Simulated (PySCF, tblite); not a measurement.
# C₅H₁₁AsSi: geometry, infrared bands and NMR shifts

What infrared bands and NMR shifts should C₅H₁₁AsSi (`[SiH3][C@@H]1CC=CC[AsH]1`) show?

Programs: tblite 0.8.0 and PySCF 2.14.0, with density-fitted response routines of our own. Each step states its level of theory. These are calculated values for one molecule in the gas phase, unless marked as measured. Atoms count from 0, in the outputs and in this text.

### Step 1. Starting geometry

18 atoms, charge 0, multiplicity 1; geometry from: force field or distance geometry start.

Bonds of the start (Å): Si0–C1 1.88, C1–C2 1.50, C2–C3 1.46, C3–C4 1.34, C4–C5 1.52, C5–As6 2.00, As6–C1 1.98, Si0–H7 1.46, Si0–H8 1.47, Si0–H9 1.45, C1–H10 1.11, C2–H11 1.14, C2–H12 1.10, C3–H13 1.10, C4–H14 1.10, C5–H15 1.09, C5–H16 1.11, As6–H17 1.59.

### Step 2. Relaxing the molecule with GFN2-xTB

Job settings and geometry (Å):

```
{"job": {"kind": "relax", "xc": "GFN2-xTB", "basis": "xTB"}, "charge": 0, "multiplicity": 1}
Si     2.375500     0.097800    -0.028300
C      0.749400     0.235200    -0.953300
C     -0.201700     1.220100    -0.346900
C     -0.802900     0.843000     0.928700
C     -1.617700    -0.212200     1.048200
C     -1.972200    -1.045000    -0.169500
As    -0.175900    -1.518700    -0.902600
H      2.193200    -0.126900     1.401700
H      3.073600    -1.056900    -0.606200
H      3.192100     1.269800    -0.281500
H      0.945600     0.421100    -2.026900
H     -1.080500     1.361100    -1.058000
H      0.318300     2.184200    -0.210700
H     -0.539100     1.446500     1.813500
H     -2.035000    -0.448000     2.033200
H     -2.579000    -1.911700     0.078800
H     -2.427900    -0.324100    -0.887300
H      0.575500    -2.429000     0.155500
```

Run with:

```
$ OMP_NUM_THREADS=1 python probes_run.py task.json out
```

One launch serves the whole session: the jobs run in the order shown.

**Question.** This job is followed by: GFN2-xTB harmonic vibrations, gas phase; GIAO PBE0/pcSseg-1 NMR shielding, non-relativistic, gas phase. Predict these results of the whole session: strongest single infrared mode (GFN2-xTB); zero-point energy (GFN2-xTB); 13C shifts against TMS (PBE0/pcSseg-1); 1H shifts against TMS (PBE0/pcSseg-1, means over atoms taken as alike); 29Si shifts against TMS (PBE0/pcSseg-1); 75As shifts against AsH3 (PBE0/pcSseg-1).

The runs gave:

```
                                                              quantity                                                     value
                             strongest single infrared mode (GFN2-xTB)                                     1842 cm⁻¹, 720 km/mol
                                          zero-point energy (GFN2-xTB)                                             84.7 kcal/mol
                                13C shifts against TMS (PBE0/pcSseg-1)                        139.1, 136.6, 29.1, 22.0, 14.6 ppm
1H shifts against TMS (PBE0/pcSseg-1, means over atoms taken as alike)  6.55, 6.37, 3.80, 2.72, 2.66, 2.38, 1.92, 1.81, 1.50 ppm
                               29Si shifts against TMS (PBE0/pcSseg-1)                                                 -64.2 ppm
                              75As shifts against AsH3 (PBE0/pcSseg-1)                                                   503 ppm
```

In words: Relaxing lowered the energy by 0.700 eV in 82 steps; the close pair that moved most is As6–H17, from 1.585 to 1.514 Å. No mode is imaginary among the 48: a minimum at this level. The strongest single mode, at 1842 cm⁻¹, moves mainly H17. GFN2-xTB is a fitted tight-binding method: band positions and strengths are rough. Its intensities can rank the bands wrongly. Spin-orbit coupling is left out, which matters for shieldings and couplings at and beside the heavy atoms.

Wall time with 18 atoms in the input: PBE0/pcSseg-1 NMR shielding in PySCF, 75 s, on one thread of Arm Neoverse N1. Time covers all that its run computed. The hosts were shared, so times are rough.
